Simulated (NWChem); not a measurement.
Molecule: C3H5F; SMILES C=C(C)F

Program: NWChem. Pople sets run with spherical d functions. STO-3G and 3-21G are far too small for this property and stand as cheap habits. Coordinates come from a PBE-D3(BJ)/def2-SVP optimisation. Field at 589 nm.

```tsv
level	isotropic polarisability (bohr³)	anisotropy (bohr³)
B3LYP/STO-3G	18.1	17.1
B3LYP/6-31G*	33.0	23.4
B3LYP/def2-SVP	…	23.0
B3LYP/def2-SVPD	42.1	20.0
B3LYP/aug-cc-pVDZ	43.2	20.2
```

Question: What belongs in the gaps?

Answer: 
- B3LYP/def2-SVP, isotropic polarisability (bohr³): 34.6
